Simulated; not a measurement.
Consider vertical energies of changing the electron count of C₂H₄OSi, SMILES C#CO[SiH3] (the DFT code, driven from Python).

`ip_c2h4osi.py`
```python
"""Removing and adding an electron on C2H4OSi at fixed geometry."""

import dft as az


def energy_of(molecule, charge=0, unpaired=0):
    calc = molecule.calculation().basis(gaussian="def2-SVPD").functional("hf")
    if charge:
        calc = calc.charge(charge)
    if unpaired:
        calc = calc.spin("collinear", total=unpaired)
    return calc.run(threads=1, pin="off").report["free_energy_ev"]

c2h4osi = (
    az.Crystal.molecule()
    .atom("C", [0.1027, 0.5689, -2.1643])
    .atom("C", [0.1842, 0.7265, -0.989])
    .atom("O", [0.3144, 0.8899, 0.308])
    .atom("Si", [0.0185, -0.3936, 1.281])
    .atom("H", [-0.0603, 0.5099, -3.2479])
    .atom("H", [0.1813, -0.0421, 2.7076])
    .atom("H", [0.8037, -1.5838, 0.9427])
    .atom("H", [-1.4523, -0.7328, 1.1062])
)

# total-energy differences at one geometry
parent = energy_of(c2h4osi, 0, 0)
cation = energy_of(c2h4osi, 1, 1)
print(f"E(N)   = {parent:.5f} eV")
print(f"E(N-1) = {cation:.5f} eV  (1 unpaired)")
print(f"vertical ionisation energy {cation - parent:.3f} eV")
anion = energy_of(c2h4osi, -1, 1)
print(f"E(N+1) = {anion:.5f} eV  (1 unpaired)")
print(f"vertical electron affinity {parent - anion:.3f} eV" + ("" if anion < parent else " (unbound in this basis)"))
print(f"fundamental gap IP - EA = {cation + anion - 2 * parent:.3f} eV")
```

What does it cost to change the electron count at this fixed geometry?

At this unrelaxed geometry removing an electron costs 9.15 eV and an added one is unbound in this basis (by 2.23 eV).

The run itself:

```console
$ python ip_c2h4osi.py
E(N)   = -12016.45419 eV
E(N-1) = -12007.29977 eV  (1 unpaired)
vertical ionisation energy 9.154 eV
E(N+1) = -12014.22305 eV  (1 unpaired)
vertical electron affinity -2.231 eV (unbound in this basis)
fundamental gap IP - EA = 11.386 eV
```

Notes:
- Total energies depend on the basis set; only differences at equal settings carry meaning.
- The geometry is a force-field or estimated start, not a minimum of this method, and the basis set is short of its limit. All parts are taken at fixed geometry, without zero-point energy. At an unrelaxed start these energies can be a whole eV from those at the minimum, and a small affinity can change sign.
- Hartree-Fock leaves correlation out, so bond, atomisation and ionisation energies come out well too low.
- A negative electron affinity means that the anion is unbound here; its size hangs on the basis and tends to about zero as the basis grows, and so does its part in any gap built on it.
- It ran for 29 s on 1 thread of Arm Neoverse V1, on a shared host, peak memory 0.41 GiB.
